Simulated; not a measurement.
# LuBi: how the settings move a single-point run, part 2 of 2

Question: which choices in the input matter for LuBi? The cell is built on a prototype (CsCl type) and needn't be the phase found in nature.

Reference level DFT, PBE, plane waves, PAW. The steps go on from the part before.

## (6) Changing settings: xc_grid 3

Contents of input.yaml:

```yaml
crystal:
  lattice:
    - [3.8194134319, 0.0, 0.0]
    - [0.0, 3.8194134319, 0.0]
    - [0.0, 0.0, 3.8194134319]
  atoms:
    - { symbol: Lu, position: [0.0, 0.0, 0.0] }
    - { symbol: Bi, position: [0.5, 0.5, 0.5] }
kpoints:
  mp_grid: { grid: [4, 4, 4] }
hamiltonian:
  xc: pbe
scf:
  occupations: { method: fermi_dirac, width: 0.02 }
  n_extra_bands: 4
output:
  forces: true
  stress: true
  eigenvalues: true
basis:
  xc_grid: 3
```

Run with:

```console
dft run input.yaml --threads 4 --pin off --max-ram 3686MiB --backend cpu --events-out ev --progress --plain --runs-dir out
```

Standard output:

```text
Warning: RAYON_NUM_THREADS=4 ignored (pool sized by the plan → 4); use --threads N
scf.n_extra_bands = 4 over 20 filled bands (N_el = 40.0): the run solves 24 bands
Engine: dft, aarch64-unknown-linux-gnu
Pseudopotentials: kind: paw
Pseudopotential: Lu, paw, valence charge 25, recommended cutoff 420 eV (normal), Lu.paw
Pseudopotential: Bi, paw, valence charge 15, recommended cutoff 420 eV (normal), Bi.paw
Functional definition: PBE
  parameter kappa = 0.804
  parameter beta = 0.06672455060314922
  exchange = pbe_x(kappa = kappa, mu = beta*pi^2/3)
  correlation = pbe_c(beta = beta)
Crystal: 2 atoms, lattice volume = 55.717 Å³
Basis set: ecut = 420 eV, 1045 PW (Γ), exchange–correlation on 81×81×81 points (27 copies of the dense FFT grid, shifted against one another)
Bands: 24, of which v1, the nominal top of the filled ones, is band 20 counted from 1 (19 counted from 0)
Symmetry: 48 space group operations
Space group: Pm-3m (ITA 221), of the structure as read, at distance tolerance 3.8e-5 Å
k-points: 10 of 64
Non-local potential: Lu, projectors of the file, l = 0: 3, l = 1: 2, l = 2: 2, l = 3: 3
Non-local potential: Bi, projectors of the file, l = 0: 2, l = 1: 2, l = 2: 2, l = 3: 2
PAW form: soft (Blöchl's): semilocal exchange-correlation on the pseudo side does not see the compensation charge
PAW one-centre angular grid: Lu, 590 points (default); XC on 64 Gauss nodes
PAW one-centre angular grid: Bi, 590 points (default); XC on 64 Gauss nodes
Initial density: superposition of atomic densities (neutral atoms: chi_scale 0, normalization atom), corrected by the library's trained network
Initial wavefunctions: pseudopotential atomic-orbital guess
Functional: x = pbe(κ = 0.804, μ = 0.2195149727645171), c = pbe(β = 0.06672455060314922)
SCF iter   1: F=—  HF=-27129.734259 eV  |F-HF|=—  |Δ(HF+E_count)|=         —  Δρ=3.52e-3  dr2=1.13e-2  ethr=1.77e-3  ⟨swp⟩=5.7  Hψ=1155  notcnv=0
preconditioner: auto → Resta (q_TF=auto, 2.582 Å⁻¹)  ε∞=4.9  [insulator: Δε(μ)=0.094 eV  Ē_g=15.605 eV  σ=0.020 eV  W_gap=0.82  n_scr=18 (ndim 8)  ℏωp=30.7 eV  f_vac=0.000  D(μ)=4.11/eV (n_scr^D=32)  ε∞_Penn≈4.9]
SCF iter   2: F=—  HF=-27129.730470 eV  |F-HF|=—  |Δ(HF+E_count)|=   3.79e-3  Δρ=1.82e-3  dr2=2.36e-3  ethr=2.82e-5  ⟨swp⟩=3.2  Hψ=604  notcnv=0
SCF iter   3: F=—  HF=-27129.730314 eV  |F-HF|=—  |Δ(HF+E_count)|=   1.56e-4  Δρ=1.24e-3  dr2=6.65e-4  ethr=5.91e-6  ⟨swp⟩=3.0  Hψ=538  notcnv=0
SCF iter   4: F=—  HF=-27129.730019 eV  |F-HF|=—  |Δ(HF+E_count)|=   2.95e-4  Δρ=4.94e-4  dr2=1.25e-4  ethr=1.66e-6  ⟨swp⟩=2.2  Hψ=449  notcnv=0
SCF iter   5: F=—  HF=-27129.730053 eV  |F-HF|=—  |Δ(HF+E_count)|=   3.44e-5  Δρ=1.06e-4  dr2=5.88e-6  ethr=3.12e-7  ⟨swp⟩=2.1  Hψ=363  notcnv=0
SCF iter   6: F=—  HF=-27129.730060 eV  |F-HF|=—  |Δ(HF+E_count)|=   6.89e-6  Δρ=2.46e-5  dr2=1.41e-7  ethr=1.47e-8  ⟨swp⟩=2.6  Hψ=471  notcnv=0
SCF iter   7: F=—  HF=-27129.730060 eV  |F-HF|=—  |Δ(HF+E_count)|=   2.34e-8  Δρ=8.15e-6  dr2=2.04e-8  ethr=2.50e-10  ⟨swp⟩=8.7  Hψ=1536  notcnv=0
SCF iter   8: F=-27129.730060 eV  HF=-27129.730060 eV  |F-HF|=3.10e-8  |Δ(HF+E_count)|=   2.52e-7  Δρ=3.01e-6  dr2=2.24e-9  ethr=5.11e-11  ⟨swp⟩=6.1  Hψ=1207  notcnv=0
SCF 1 converged in 8 iterations: F = -27129.730060 eV  dr2 = 2.24e-9
SCF converged after 8 iterations
Free energy (F): -27129.730060 eV
Harris-Foulkes:  -27129.730060 eV  (|F-HF|=3.10e-8)
Internal energy: -27129.721986 eV  (E = F + TS)
E sigma→0 (E₀):  -27129.726023 eV
Entropy (-TS):   -0.008074 eV (-4.037 meV/atom)
Fermi energy:    14.272122 eV
--- Per-component energies (eV) ---
  E_band       = -50.985860
  E_kinetic    = 721.936022
  E_local      = -8227.198493  (includes V_loc(G=0)·N_el)
  E_nonlocal   = 1135.055210
  E_hartree    = 3327.551700
  E_xc         = -369.265231
  E_vxc        = -402.572069  (∫ρ·V_xc dr)
  E_paw        = -18037.823726  (= ΣΔE_a)
  E_vpaw       = 66.689982  (= ΣTr[D̂ρ^β])
  E_aug_tail   = -0.000402  (compensation charges beyond the density's cutoff)
  E_ewald      = -5679.977066
  E_smearing   = -0.008074  (= −TS)
  E_closure    = 0.000000  (closes the sum)
  Σ components = -27129.730060   (vs F -27129.730060, Δ=0.00e0)
--- Forces (eV/Å), atoms counted from 1 ---
  atom   1  Lu    -0.00000000     0.00000000    -0.00000000
  atom   2  Bi     0.00000000    -0.00000000     0.00000000
  max |Σ_I F_I| component: 1.41e-28 eV/Å
--- Stress (GPa, compression-positive) ---
        0.786474       0.000000      -0.000000
       -0.000000       0.786474       0.000000
       -0.000000       0.000000       0.786474
  P = ⅓ Tr σ = 0.7865 GPa (7.865 kbar)
--- Band table (eV; the first three rows and the last of 10) ---
  k-point 0: bands = ["-42.7170", "-13.3506", "-13.3506", "-13.3506", "-8.2622", "-8.2622", "-8.2196", "-8.2196", "-8.2196", "1.9793", "8.5355", "8.5355", "8.5355", "8.5372", "8.5372", "8.5372", "8.5497", "13.7710", "13.7710", "14.5574", "14.5574", "14.5574", "15.1733", "17.6171"]
  k-point 1: bands = ["-42.7158", "-13.4032", "-13.3481", "-13.3481", "-8.2605", "-8.2288", "-8.2243", "-8.2243", "-8.2184", "2.4986", "8.5202", "8.5326", "8.5396", "8.5396", "8.5481", "8.5481", "8.5487", "10.4421", "14.0255", "14.0287", "14.0287", "15.4046", "17.6472", "18.5601"]
  k-point 2: bands = ["-42.7147", "-13.4550", "-13.3456", "-13.3456", "-8.2588", "-8.2290", "-8.2290", "-8.2172", "-8.1952", "3.2145", "8.4190", "8.5281", "8.5327", "8.5425", "8.5425", "8.5477", "8.5608", "8.5608", "13.6131", "13.6131", "14.3346", "17.6779", "18.4031", "18.5059"]
  k-point 9: bands = ["-42.7101", "-13.4330", "-13.4330", "-13.4330", "-8.2416", "-8.2416", "-8.2416", "-8.1597", "-8.1597", "4.6852", "8.5374", "8.5374", "8.5374", "8.5559", "8.5559", "8.5559", "8.5933", "10.4140", "10.4140", "10.4140", "16.5978", "16.5978", "16.5978", "18.2401"]
```

Wall time 1.1 s (4 threads of Arm Neoverse N1, shared host); peak memory 0.34 GiB.

Changing the numerical grids hardly moves the energy: 0.0 meV/atom.

## (7) Changed: mp_grid.grid [8, 8, 1]

Contents of input.yaml:

```yaml
crystal:
  lattice:
    - [3.8194134319, 0.0, 0.0]
    - [0.0, 3.8194134319, 0.0]
    - [0.0, 0.0, 3.8194134319]
  atoms:
    - { symbol: Lu, position: [0.0, 0.0, 0.0] }
    - { symbol: Bi, position: [0.5, 0.5, 0.5] }
kpoints:
  mp_grid: { grid: [8, 8, 1] }
hamiltonian:
  xc: pbe
scf:
  occupations: { method: fermi_dirac, width: 0.02 }
  n_extra_bands: 4
output:
  forces: true
  stress: true
  eigenvalues: true
```

Run with:

```console
dft run input.yaml --threads 4 --pin off --max-ram 3686MiB --backend cpu --events-out ev --progress --plain --runs-dir out
```

Standard output:

```text
Warning: crystal.symmetry: narrowed to the stabiliser of the k-point mesh — unitary ops 48 → 16; excluded 32 operations that carry a point of the 8×8×1 mesh (shift [0, 0, 0]) off the mesh (the run samples exactly the mesh kpoints.mp_grid names, as under crystal.symmetry.detect: false, and its converged state has the mesh's symmetry, not the crystal's; ε∞, the Born charges and the force constants of a linear response (`dielectric:` by the response, `phonons.method: dfpt`) are averaged over those of the crystal's operations that the state keeps within a tolerance, where `mesh_tensors`, `unaveraged_element` or `gamma_mean_max_change_ev_ang2` stands beside them; a row that `dielectric.field_direction` solves alone is averaged likewise, with nothing beside; a Γ-centred mesh of equal divisions is mapped onto itself by every operation and keeps the whole group, as does a half-shifted one under kpoints.further_shifts: images)
Warning: RAYON_NUM_THREADS=4 ignored (pool sized by the plan → 4); use --threads N
scf.n_extra_bands = 4 over 20 filled bands (N_el = 40.0): the run solves 24 bands
[... 9 set-up lines as earlier in the session ...]
Crystal: 2 atoms, lattice volume = 55.717 Å³
Basis set: ecut = 420 eV, 1045 PW (Γ), exchange–correlation on 54×54×54 points (8 copies of the dense FFT grid, shifted against one another)
Bands: 24, of which v1, the nominal top of the filled ones, is band 20 counted from 1 (19 counted from 0)
Symmetry: 16 space group operations
k-points: 15 of 64
[... 8 set-up lines as earlier in the session ...]
SCF iter   1: F=—  HF=-27127.833057 eV  |F-HF|=—  |Δ(HF+E_count)|=         —  Δρ=1.98e-2  dr2=5.62e-1  ethr=1.77e-3  ⟨swp⟩=5.9  Hψ=1700  notcnv=0
preconditioner: auto → Kerker (q_TF=auto, 2.582 Å⁻¹)  [metal: Δε(μ)=0.021 eV  Ē_g=15.565 eV  σ=0.020 eV  W_gap=0.24  n_scr=18 (ndim 8)  ℏωp=30.7 eV  f_vac=0.000  D(μ)=8.43/eV (n_scr^D=146)]
SCF iter   2: F=—  HF=-27127.757891 eV  |F-HF|=—  |Δ(HF+E_count)|=   7.52e-2  Δρ=1.15e-2  dr2=1.49e-1  ethr=1.40e-3  ⟨swp⟩=2.7  Hψ=732  notcnv=0
SCF iter   3: F=—  HF=-27127.769598 eV  |F-HF|=—  |Δ(HF+E_count)|=   1.17e-2  Δρ=8.53e-3  dr2=5.45e-2  ethr=3.72e-4  ⟨swp⟩=2.9  Hψ=745  notcnv=0
SCF iter   4: F=—  HF=-27127.734850 eV  |F-HF|=—  |Δ(HF+E_count)|=   3.47e-2  Δρ=4.65e-3  dr2=1.83e-2  ethr=1.36e-4  ⟨swp⟩=3.1  Hψ=902  notcnv=0
SCF iter   5: F=—  HF=-27127.739374 eV  |F-HF|=—  |Δ(HF+E_count)|=   4.52e-3  Δρ=2.21e-3  dr2=5.24e-3  ethr=4.56e-5  ⟨swp⟩=2.5  Hψ=668  notcnv=0
SCF iter   6: F=—  HF=-27127.738776 eV  |F-HF|=—  |Δ(HF+E_count)|=   5.98e-4  Δρ=4.30e-4  dr2=1.84e-4  ethr=1.31e-5  ⟨swp⟩=2.1  Hψ=574  notcnv=0
SCF iter   7: F=—  HF=-27127.738793 eV  |F-HF|=—  |Δ(HF+E_count)|=   1.67e-5  Δρ=2.78e-4  dr2=8.00e-5  ethr=4.59e-7  ⟨swp⟩=2.9  Hψ=755  notcnv=0
SCF iter   8: F=—  HF=-27127.738808 eV  |F-HF|=—  |Δ(HF+E_count)|=   1.52e-5  Δρ=1.28e-4  dr2=1.94e-5  ethr=2.00e-7  ⟨swp⟩=2.0  Hψ=491  notcnv=0
SCF iter   9: F=—  HF=-27127.738806 eV  |F-HF|=—  |Δ(HF+E_count)|=   2.06e-6  Δρ=2.50e-5  dr2=4.41e-7  ethr=4.85e-8  ⟨swp⟩=2.3  Hψ=552  notcnv=0
SCF iter  10: F=-27127.738806 eV  HF=-27127.738806 eV  |F-HF|=2.60e-8  |Δ(HF+E_count)|=   1.04e-7  Δρ=7.31e-6  dr2=5.40e-8  ethr=2.50e-10  ⟨swp⟩=9.4  Hψ=2429  notcnv=0
SCF 1 converged in 10 iterations: F = -27127.738806 eV  dr2 = 5.40e-8
SCF converged after 10 iterations
Free energy (F): -27127.738806 eV
Harris-Foulkes:  -27127.738806 eV  (|F-HF|=2.60e-8)
Internal energy: -27127.732394 eV  (E = F + TS)
E sigma→0 (E₀):  -27127.735600 eV
Entropy (-TS):   -0.006412 eV (-3.206 meV/atom)
Fermi energy:    14.286158 eV
--- Per-component energies (eV) ---
  E_band       = -42.685445
  E_kinetic    = 725.299838
  E_local      = -8235.015201  (includes V_loc(G=0)·N_el)
  E_nonlocal   = 1135.284671
  E_hartree    = 3334.622595
  E_xc         = -368.529381
  E_vxc        = -401.797283  (∫ρ·V_xc dr)
  E_paw        = -18039.417443  (= ΣΔE_a)
  E_vpaw       = 64.290925  (= ΣTr[D̂ρ^β])
  E_aug_tail   = -0.000407  (compensation charges beyond the density's cutoff)
  E_ewald      = -5679.977066
  E_smearing   = -0.006412  (= −TS)
  E_closure    = -0.000000  (closes the sum)
  Σ components = -27127.738806   (vs F -27127.738806, Δ=0.00e0)
--- Forces (eV/Å), atoms counted from 1 ---
  atom   1  Lu     0.00000000     0.00000000     0.00000000
  atom   2  Bi     0.00000000     0.00000000     0.00000000
  max |Σ_I F_I| component: 5.76e-29 eV/Å
--- Stress (GPa, compression-positive) ---
        3.139863       0.000000       0.000000
        0.000000       3.139863       0.000000
        0.000000       0.000000       5.097519
  P = ⅓ Tr σ = 3.7924 GPa (37.924 kbar)
--- Band table (eV; the first three rows and the last of 15) ---
  k-point 0: bands = ["-42.3006", "-13.0146", "-13.0146", "-12.8477", "-8.5028", "-8.4624", "-8.4192", "-8.4192", "-8.4190", "1.8731", "8.9181", "8.9181", "8.9233", "8.9301", "8.9305", "8.9305", "8.9374", "13.8369", "14.0109", "14.3546", "14.5262", "14.5262", "15.2402", "17.7475"]
  k-point 1: bands = ["-42.3003", "-13.0308", "-13.0139", "-12.8470", "-8.5004", "-8.4548", "-8.4204", "-8.4202", "-8.4189", "2.0098", "8.9135", "8.9219", "8.9248", "8.9283", "8.9314", "8.9333", "8.9370", "12.3888", "14.0550", "14.2187", "14.3551", "14.5730", "16.9582", "17.9210"]
  k-point 2: bands = ["-42.2994", "-13.0697", "-13.0122", "-12.8454", "-8.4966", "-8.4345", "-8.4233", "-8.4230", "-8.4181", "2.3811", "8.9008", "8.9238", "8.9276", "8.9315", "8.9336", "8.9362", "8.9422", "10.5007", "13.9215", "13.9998", "14.2483", "15.4469", "17.9463", "18.6612"]
  k-point 14: bands = ["-42.2959", "-13.1052", "-13.1052", "-12.8290", "-8.4701", "-8.4599", "-8.4376", "-8.4376", "-8.3638", "3.5633", "8.9055", "8.9055", "8.9124", "8.9261", "8.9261", "8.9464", "8.9592", "10.7552", "10.7552", "13.1624", "16.1024", "16.3953", "16.3953", "16.7336"]
```

Run time: 1.3 s. Hardware: 4 threads of Arm Neoverse N1, shared host; peak memory 0.34 GiB.

Changing the k-point mesh moves the energy by +995.6 meV/atom, and the pressure goes from 0.8 to 3.8 GPa. The energy is not variational in the mesh, so the sign tells nothing.

## (8) Side by side

What follows sums up all 2 parts.

```tsv
run	ending	energy change	pressure (GPa)	gap (eV)	force (eV/Å)	cycles	time
reference	converged	0	0.8	0.00	0.00	8	1.4 s
1: ecutwfc 250	converged	+983.0 meV/atom	1.6	0.00	0.00	8	0.76 s
2: mp_grid.grid [5, 5, 5]	converged	-31.7 meV/atom	0.8	0.00	0.00	9	1.1 s
3: ecutwfc 600	converged	-1.3 meV/atom	0.8	0.00	0.00	7	1.2 s
4: xc_grid 3	converged	0.0 meV/atom	0.8	0.00	0.00	8	1.1 s
5: mp_grid.grid [8, 8, 1]	converged	+995.6 meV/atom	3.8	0.00	0.00	10	1.3 s
```

Times don't compare one to one where runs were asked for different outputs or read a saved state (see the inputs); cycles may leave out searches for a lower state.

Residual by cycle in the longest SCF loop of each run; runs are numbered as in the table. The quantity is the density residual dr2, in eV.

```tsv
cycle	reference	run 1	run 2	run 3	run 4	run 5
1	0.0113	0.0356	0.0479	0.0116	0.0113	0.562
2	0.00236	0.0761	0.0095	0.00187	0.00236	0.149
3	6.7e-4	0.0167	0.00259	1.6e-4	6.7e-4	0.0545
4	1.3e-4	3.7e-4	4.7e-4	6.4e-5	1.3e-4	0.0183
5	5.9e-6	9.3e-5	1.2e-4	5.7e-6	5.9e-6	0.00524
6	1.4e-7	7.0e-6	3.4e-6	2.9e-7	1.4e-7	1.8e-4
7	2.0e-8	4.3e-7	6.0e-7	6.6e-9	2.0e-8	8.0e-5
8	2.2e-9	6.6e-9	2.3e-7	-	2.2e-9	1.9e-5
9	-	-	1.1e-9	-	-	4.4e-7
10	-	-	-	-	-	5.4e-8
```

What this shows: Of the converged runs whose energies compare with the reference's, «mp_grid.grid [8, 8, 1]» moves the energy most (+995.6 meV/atom) and «xc_grid 3» least (0.0 meV/atom). Run 1 ran under the cutoff that the potentials recommend, as the log warns, so basis error is mixed into its values, and swamps them where the cutoff is far short.
